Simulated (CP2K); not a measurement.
# PM3 run of CH5BO2 (SMILES COBO), part 2 of 2

CP2K 2026.2.

### Step 3. The distorted shape

Input file molecule.xyz:

```xyz
9

C      0.405793     0.726058    -0.981753
O      0.010493     0.378958     0.326647
B     -0.010907    -0.909942     0.747247
O     -0.400607    -1.194342     2.014147
H      0.692093    -0.155642    -1.561953
H      1.255393     1.410558    -0.930553
H     -0.544800     1.307500    -1.561700
H      0.307893    -1.814242     0.028047
H     -0.634907    -0.402142     2.507847
```

Input file run.inp:

```
&GLOBAL
   PROJECT_NAME run
   RUN_TYPE ENERGY
   PRINT_LEVEL MEDIUM
&END GLOBAL

&FORCE_EVAL
   METHOD Quickstep
   &DFT
      &QS
         METHOD PM3
         EPS_DEFAULT 1.0E-10
         &SE
            &COULOMB
               CUTOFF [angstrom] 50
               RC_RANGE [angstrom] 0
            &END COULOMB
            &EXCHANGE
               CUTOFF [angstrom] 50
               RC_RANGE [angstrom] 0
            &END EXCHANGE
         &END SE
      &END QS
      &POISSON
         PERIODIC NONE
         POISSON_SOLVER ANALYTIC
      &END POISSON
      &SCF
         SCF_GUESS ATOMIC
         EPS_SCF 1.0E-06
         MAX_SCF 40
         &OT
            MINIMIZER DIIS
            PRECONDITIONER FULL_ALL
         &END OT
         &OUTER_SCF
            EPS_SCF 1.0E-06
            MAX_SCF 10
         &END OUTER_SCF
      &END SCF
      &PRINT
         &MOMENTS
            PERIODIC F
            REFERENCE COM
            MAX_MOMENT 1
         &END MOMENTS
         &MO_CUBES
            NLUMO 3
            NHOMO -1
            WRITE_CUBE F
         &END MO_CUBES
         &HIRSHFELD OFF
         &END HIRSHFELD
      &END PRINT
   &END DFT
   &SUBSYS
      &CELL
         ABC 9.9 11.2 12.1
         PERIODIC NONE
      &END CELL
      &TOPOLOGY
         COORD_FILE_NAME molecule.xyz
         COORD_FILE_FORMAT XYZ
         &CENTER_COORDINATES
         &END CENTER_COORDINATES
      &END TOPOLOGY
   &END SUBSYS
&END FORCE_EVAL
```

Started as:

```console
$ OMP_NUM_THREADS=1 cp2k.psmp -i run.inp -o run.out
```

The program printed:

```text
CP2K| version string:                                       CP2K version 2026.2
 CP2K| Input file name                                                   run.inp

 GLOBAL| Basis set file name                                           BASIS_SET
 GLOBAL| Potential file name                                           POTENTIAL
 GLOBAL| Coordinate file name                                       molecule.xyz
 GLOBAL| Method name                                                        CP2K
 GLOBAL| Project name                                                        run
 GLOBAL| Run type                                                         ENERGY
 GLOBAL| FFT library                                                       FFTW3
 GLOBAL| Diagonalization library                                       ScaLAPACK
 GLOBAL| Global print level                                               MEDIUM
 GLOBAL| Total number of message passing processes                             1
 GLOBAL| Number of threads for this process                                    1
 GLOBAL| CPU model name                     Intel(R) Xeon(R) Processor @ 2.70GHz

 CELL| Volume [angstrom^3]:                                          1341.648000
 CELL| Vector a [angstrom]:       9.900     0.000     0.000   |a| =     9.900000
 CELL| Vector b [angstrom]:       0.000    11.200     0.000   |b| =    11.200000
 CELL| Vector c [angstrom]:       0.000     0.000    12.100   |c| =    12.100000
 CELL| Angle (b,c), alpha [degree]:                                    90.000000
 CELL| Angle (a,c), beta  [degree]:                                    90.000000
 CELL| Angle (a,b), gamma [degree]:                                    90.000000
 CELL| Numerically orthorhombic:                                             YES
 CELL| Periodicity                                                          NONE

 GENERATE|  Preliminary Number of Bonds generated:                             0
 GENERATE|  Achieved consistency in connectivity generation.

                                   2008 - 2015

 SEMIEMPIRICAL|                             Coulomb Integral cutoff/taper values
 SEMIEMPIRICAL| Cutoff [a.u.]                                             94.486
 SEMIEMPIRICAL| Taper  [a.u.]                                             94.486
 SEMIEMPIRICAL| Range  [a.u.]                                              0.000

 SEMIEMPIRICAL|                            Exchange Integral cutoff/taper values
 SEMIEMPIRICAL| Cutoff [a.u.]                                             94.486
 SEMIEMPIRICAL| Taper  [a.u.]                                             94.486
 SEMIEMPIRICAL| Range  [a.u.]                                              0.000

 ATOMIC KIND INFORMATION

  1. Atomic kind: C                                     Number of atoms:       1

     Orbital Basis Set                                             Carbon_STO-6G

       Number of orbital shell sets:                                           2
       Number of orbital shells:                                               2
       Number of primitive Cartesian functions:                               12
       Number of Cartesian basis functions:                                    4
       Number of spherical basis functions:                                    4
       Norm type:                                                              2

     AE Potential information for                                         Carbon
       Gaussian exponent of the core charge distribution:               3.373250
       Electronic configuration (s p d ...):                       2   2   0   0

  2. Atomic kind: O                                     Number of atoms:       2

     Orbital Basis Set                                             Oxygen_STO-6G

       Number of orbital shell sets:                                           2
       Number of orbital shells:                                               2
       Number of primitive Cartesian functions:                               12
       Number of Cartesian basis functions:                                    4
       Number of spherical basis functions:                                    4
       Norm type:                                                              2

     AE Potential information for                                         Oxygen
       Gaussian exponent of the core charge distribution:               3.753049
       Electronic configuration (s p d ...):                       2   4   0   0

  3. Atomic kind: B                                     Number of atoms:       1

     Orbital Basis Set                                              Boron_STO-6G

       Number of orbital shell sets:                                           2
       Number of orbital shells:                                               2
       Number of primitive Cartesian functions:                               12
       Number of Cartesian basis functions:                                    4
       Number of spherical basis functions:                                    4
       Norm type:                                                              2

     AE Potential information for                                          Boron
       Gaussian exponent of the core charge distribution:               2.974420
       Electronic configuration (s p d ...):                       2   1   0   0

  4. Atomic kind: H                                     Number of atoms:       5

     Orbital Basis Set                                           Hydrogen_STO-6G

       Number of orbital shell sets:                                           1
       Number of orbital shells:                                               1
       Number of primitive Cartesian functions:                                6
       Number of Cartesian basis functions:                                    1
       Number of spherical basis functions:                                    1
       Norm type:                                                              2

     AE Potential information for                                       Hydrogen
       Gaussian exponent of the core charge distribution:              12.500000
       Electronic configuration (s p d ...):                       1   0   0   0

 MOLECULE KIND INFORMATION

 All atoms are their own molecule, skipping detailed information

 TOTAL NUMBERS AND MAXIMUM NUMBERS

  Total number of            - Atomic kinds:                                   4
                             - Atoms:                                          9
                             - Shell sets:                                    13
                             - Shells:                                        13
                             - Primitive Cartesian functions:                 78
                             - Cartesian basis functions:                     21
                             - Spherical basis functions:                     21

  Maximum angular momentum of the orbital basis functions:                     1

 MODULE QUICKSTEP: ATOMIC COORDINATES IN ANGSTROM

   Atom Kind Element         X             Y             Z       Z(eff)     Mass
      1    1 C     6      5.045550      6.527900      4.595300   4.0000  12.0107
      2    2 O     8      4.650250      6.180800      5.903700   6.0000  15.9994
      3    3 B     5      4.628850      4.891900      6.324300   3.0000  10.8110
      4    2 O     8      4.239150      4.607500      7.591200   6.0000  15.9994
      5    4 H     1      5.331850      5.646200      4.015100   1.0000   1.0079
      6    4 H     1      5.895150      7.212400      4.646500   1.0000   1.0079
      7    4 H     1      4.094957      7.109342      4.015353   1.0000   1.0079
      8    4 H     1      4.947650      3.987600      5.605100   1.0000   1.0079
      9    4 H     1      4.004850      5.399700      8.084900   1.0000   1.0079

 SCF PARAMETERS         Density guess:                                    ATOMIC
                        --------------------------------------------------------
                        max_scf:                                              40
                        max_scf_history:                                       0
                        max_diis:                                              4
                        --------------------------------------------------------
                        eps_scf:                                        1.00E-06
                        eps_scf_history:                                0.00E+00
                        eps_diis:                                       0.00E+00
                        eps_eigval:                                     1.00E-05
                        --------------------------------------------------------
                        level_shift [a.u.]:                             0.000000
                        --------------------------------------------------------
                        Outer loop SCF in use
                        No variables optimised in outer loop
                        eps_scf                                         1.00E-06
                        max_scf                                               10
                        No outer loop optimization
                        step_size                                       5.00E-01

 PW_GRID| Information for grid number                                          1
 PW_GRID| Cutoff [a.u.]                                                      1.0
 PW_GRID| spherical cutoff:                                                   NO
 PW_GRID|   Bounds   1             -4       4                Points:           9
 PW_GRID|   Bounds   2             -4       4                Points:           9
 PW_GRID|   Bounds   3             -6       5                Points:          12
 PW_GRID| Volume element (a.u.^3)   9.315         Volume (a.u.^3)      9053.8896
 PW_GRID| Grid span                                                    FULLSPACE

 POISSON| Solver                                                        ANALYTIC
 POISSON| Periodicity                                                       NONE

 Extrapolation method: initial_guess

 Number of electrons:                                                         24
 Number of occupied orbitals:                                                 12
 Number of molecular orbitals:                                                12

 Number of orbital functions:                                                 21
 Number of independent orbital functions:                                     21

 SCF WAVEFUNCTION OPTIMIZATION

  ----------------------------------- OT ---------------------------------------
  Minimizer      : DIIS                : direct inversion
                                         in the iterative subspace
                                         using   7 DIIS vectors
                                         safer DIIS on
  Preconditioner : FULL_ALL            : diagonalization, state selective
  Precond_solver : DEFAULT
  stepsize       :    0.15000000                  energy_gap     :    0.08000000
  eps_taylor     :   0.10000E-15                  max_taylor     :             4
  ----------------------------------- OT ---------------------------------------

  Step     Update method      Time    Convergence         Total energy    Change
  ------------------------------------------------------------------------------
     1 OT DIIS     0.15E+00    0.0     0.30275212       -26.0078458243 -2.60E+01
     2 OT DIIS     0.15E+00    0.0     0.22299834       -28.7616086466 -2.75E+00
     3 OT DIIS     0.15E+00    0.0     0.19235603       -29.6726468440 -9.11E-01
     4 OT DIIS     0.15E+00    0.0     0.17469902       -30.2626920371 -5.90E-01
     5 OT DIIS     0.15E+00    0.0     0.12283876       -30.5987134601 -3.36E-01
     6 OT DIIS     0.15E+00    0.0     0.11780042       -30.8163320280 -2.18E-01
[... 32 lines of this table left out ...]
    39 OT DIIS     0.15E+00    0.0     0.00028039       -30.9880870329 -1.96E-06
    40 OT DIIS     0.15E+00    0.0     0.00037298       -30.9880876789 -6.46E-07

  Leaving inner SCF loop after reaching    40 steps.

  Core-core repulsion energy [eV]:                           1486.50004104572463
  Core Hamiltonian energy [eV]:                             -1350.68557554150584
  Two-electron integral energy [eV]:                        -1958.08642863173168
  Electronic energy [eV]:                                   -2329.72878985737179

  Total energy [eV]:                                         -843.22874881164694

  Atomic reference energy [eV]:                               837.14799452528882
  Heat of formation [kcal/mol]:                              -140.22553618462848

  outer SCF iter =    1 RMS gradient =   0.37E-03 energy =        -30.9880876789

  ----------------------------------- OT ---------------------------------------
  Minimizer      : DIIS                : direct inversion
                                         in the iterative subspace
                                         using   7 DIIS vectors
                                         safer DIIS on
  Preconditioner : FULL_ALL            : diagonalization, state selective
  Precond_solver : DEFAULT
  stepsize       :    0.15000000                  energy_gap     :    0.08000000
  eps_taylor     :   0.10000E-15                  max_taylor     :             4
  ----------------------------------- OT ---------------------------------------

  Step     Update method      Time    Convergence         Total energy    Change
  ------------------------------------------------------------------------------
     1 OT DIIS     0.15E+00    0.0     0.00042747       -30.9880883017 -6.23E-07
     2 OT DIIS     0.15E+00    0.0     0.00026287       -30.9880938617 -5.56E-06
     3 OT DIIS     0.15E+00    0.0     0.00005699       -30.9880973659 -3.50E-06
     4 OT DIIS     0.15E+00    0.0     0.00001413       -30.9880975712 -2.05E-07
     5 OT DIIS     0.15E+00    0.0     0.00000283       -30.9880975839 -1.27E-08
     6 OT DIIS     0.15E+00    0.0     0.00000060       -30.9880975844 -4.83E-10

  *** SCF run converged in     6 steps ***

  Core-core repulsion energy [eV]:                           1486.50004104572463
  Core Hamiltonian energy [eV]:                             -1350.72029526100164
  Two-electron integral energy [eV]:                        -1958.01752827631549
  Electronic energy [eV]:                                   -2329.72905939915927

  Total energy [eV]:                                         -843.22901835343475

  Atomic reference energy [eV]:                               837.14799452528882
  Heat of formation [kcal/mol]:                              -140.23175196641100

  outer SCF iter =    2 RMS gradient =   0.60E-06 energy =        -30.9880975844
  outer SCF loop converged in   2 iterations or   46 steps

 POPULATION ANALYSIS

  # Atom   Element   Kind        Atomic population                    Net charge
       1      C         1                 3.896811                      0.103189
       2      O         2                 6.392266                     -0.392266
       4      O         2                 6.374325                     -0.374325
       3      B         3                 2.470612                      0.529388
       5      H         4                 0.981026                      0.018974
       6      H         4                 0.973925                      0.026075
       7      H         4                 0.973918                      0.026082
       8      H         4                 1.132720                     -0.132720
       9      H         4                 0.804398                      0.195602
 # Total charge                          24.000000                     -0.000000

 SE_DIPOLE| Dipole type                                             non-periodic
 SE_DIPOLE| Moment [a.u.]          -0.09431939      -0.44368719       0.38239426
 SE_DIPOLE| Moment [Debye]         -0.23973595      -1.12774025       0.97194917
 SE_DIPOLE| Derivative [a.u.]       0.00000000       0.00000000       0.00000000

 *** WARNING in qs_scf_post_se.F:140 :: Printing of MO cube files not ***
 *** implemented for Semi-Empirical method.                           ***

 ENERGY| Total FORCE_EVAL ( QS ) energy [hartree]            -30.988097584396378

 MEMORY| Estimated peak process memory [MiB]                                 187

 -------------------------------------------------------------------------------
 ----                             MULTIGRID INFO                            ----
 -------------------------------------------------------------------------------
 total grid count     :          1806              cutoff [a.u.]            1.00

 -------------------------------------------------------------------------------
 -                                                                             -
 -                                T I M I N G                                  -
 -                                                                             -
 -------------------------------------------------------------------------------
 SUBROUTINE                       CALLS  ASD         SELF TIME        TOTAL TIME
                                MAXIMUM       AVERAGE  MAXIMUM  AVERAGE  MAXIMUM
 CP2K                                 1  1.0    0.006    0.006    0.614    0.614
 qs_energies                          1  2.0    0.000    0.000    0.598    0.598
 scf_env_do_scf                       1  3.0    0.000    0.000    0.593    0.593
 scf_env_do_scf_inner_loop           46  4.0    0.006    0.006    0.573    0.573
 qs_scf_new_mos                      46  5.0    0.001    0.001    0.510    0.510
 qs_scf_loop_do_ot                   46  6.0    0.001    0.001    0.509    0.509
 ot_scf_mini                         46  7.0    0.001    0.001    0.486    0.486
 dbcsr_multiply_generic            1005 10.3    0.027    0.027    0.426    0.426
 ot_mini                             46  8.0    0.001    0.001    0.315    0.315
 qs_ot_get_derivative                46  9.0    0.000    0.000    0.247    0.247
 make_m2s                          2010 11.3    0.015    0.015    0.208    0.208
 qs_ot_get_derivative_diag           39 10.0    0.001    0.001    0.167    0.167
 qs_ot_get_p                         48  7.9    0.000    0.000    0.134    0.134
 make_images                       2010 12.3    0.027    0.027    0.132    0.132
 multiply_cannon                   1005 11.3    0.046    0.046    0.094    0.094
 -------------------------------------------------------------------------------

 -------------------------------------------------------------------------------
```

Run time: 2.3 s. Hardware: 1 thread of Intel Xeon at 2.70GHz, shared host; peak memory 0.18 GiB.

### Step 4. Outcome

The summary covers parts 1 to 2.

At PM3:

| quantity | value |
| --- | --- |
| first shape: total energy | -30.99964 Eh |
| first shape: dipole moment | 1.53 D |
| first shape: heat of formation | -147.5 kcal/mol |
| distorted shape: total energy | -30.98810 Eh |
| distorted shape: dipole moment | 1.51 D |
| distorted shape: heat of formation | -140.2 kcal/mol |
| energy change with the C1–H7 bond stretched from 1.092 to 1.256 Å | 0.314 eV |

With the C1–H7 bond stretched from 1.092 to 1.256 Å the energy rises by 0.31 eV (30.3 kJ/mol). The first shape isn't relaxed at this level, so the change isn't measured from a minimum.
